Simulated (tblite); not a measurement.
# C4H15AlN2Si2: the cost of one run

Programs: tblite 0.8.0 and PySCF 2.14.0, with density-fitted response routines of our own. Each step states its level of theory. These are calculated values for one molecule in the gas phase, unless marked as measured. Atoms count from 0, in the outputs and in this text.

## Step 1: Starting geometry

24 atoms, charge 0, multiplicity 1; geometry from: force field or distance geometry start.

Bonds of the start (Å): C0–C1 1.50, C1–Si2 1.88, Si2–N3 1.79, N3–Al4 1.93, N3–Si5 1.82, Si5–N6 1.76, N6–C7 1.47, N6–C8 1.46, Si5–C1 1.86, C0–H9 1.12, C0–H10 1.13, C0–H11 1.10, C1–H12 1.11, Si2–H13 1.47, Si2–H14 1.44, Al4–H15 1.59, Al4–H16 1.60, Si5–H17 1.47, C7–H18 1.09, C7–H19 1.12, C7–H20 1.12, C8–H21 1.11, C8–H22 1.11, C8–H23 1.10.

## Step 2: Optimising the geometry with GFN2-xTB

Job settings and geometry (Å):

```
{"job": {"kind": "relax", "xc": "GFN2-xTB", "basis": "xTB"}, "charge": 0, "multiplicity": 1}
C     -1.903600    -1.269500     1.169400
C     -1.433100    -0.069800     0.399500
Si    -2.097600     0.035400    -1.351500
N     -0.591100     0.948900    -1.693800
Al    -0.739100     2.617800    -0.737500
Si     0.154000    -0.256100    -0.550700
N      1.647400     0.276700     0.214800
C      2.743300    -0.045200    -0.709600
C      1.934000    -0.523700     1.401700
H     -2.734300    -1.715200     0.568100
H     -2.403300    -0.881200     2.111400
H     -1.133600    -2.009900     1.420100
H     -1.593100     0.907900     0.899900
H     -3.336800     0.818000    -1.457800
H     -2.118800    -1.261100    -1.985300
H      0.390300     3.739500    -0.785100
H     -2.005600     2.937400     0.181200
H      0.271600    -1.555600    -1.236500
H      3.412800     0.795500    -0.879100
H      3.258500    -0.985600    -0.384500
H      2.271700    -0.300900    -1.693100
H      1.948900     0.154800     2.285000
H      2.900400    -1.058000     1.281100
H      1.145400    -1.280400     1.540100
```

Run with:

```bash
$ OMP_NUM_THREADS=1 python probes_run.py task.json out
```

This one command runs all jobs of the session in turn.

**Question.** How long does this first job take on 1 thread of Arm Neoverse N1, shared host, and how much memory does it need?

About 5.3 s, with a peak of 0.18 GiB.
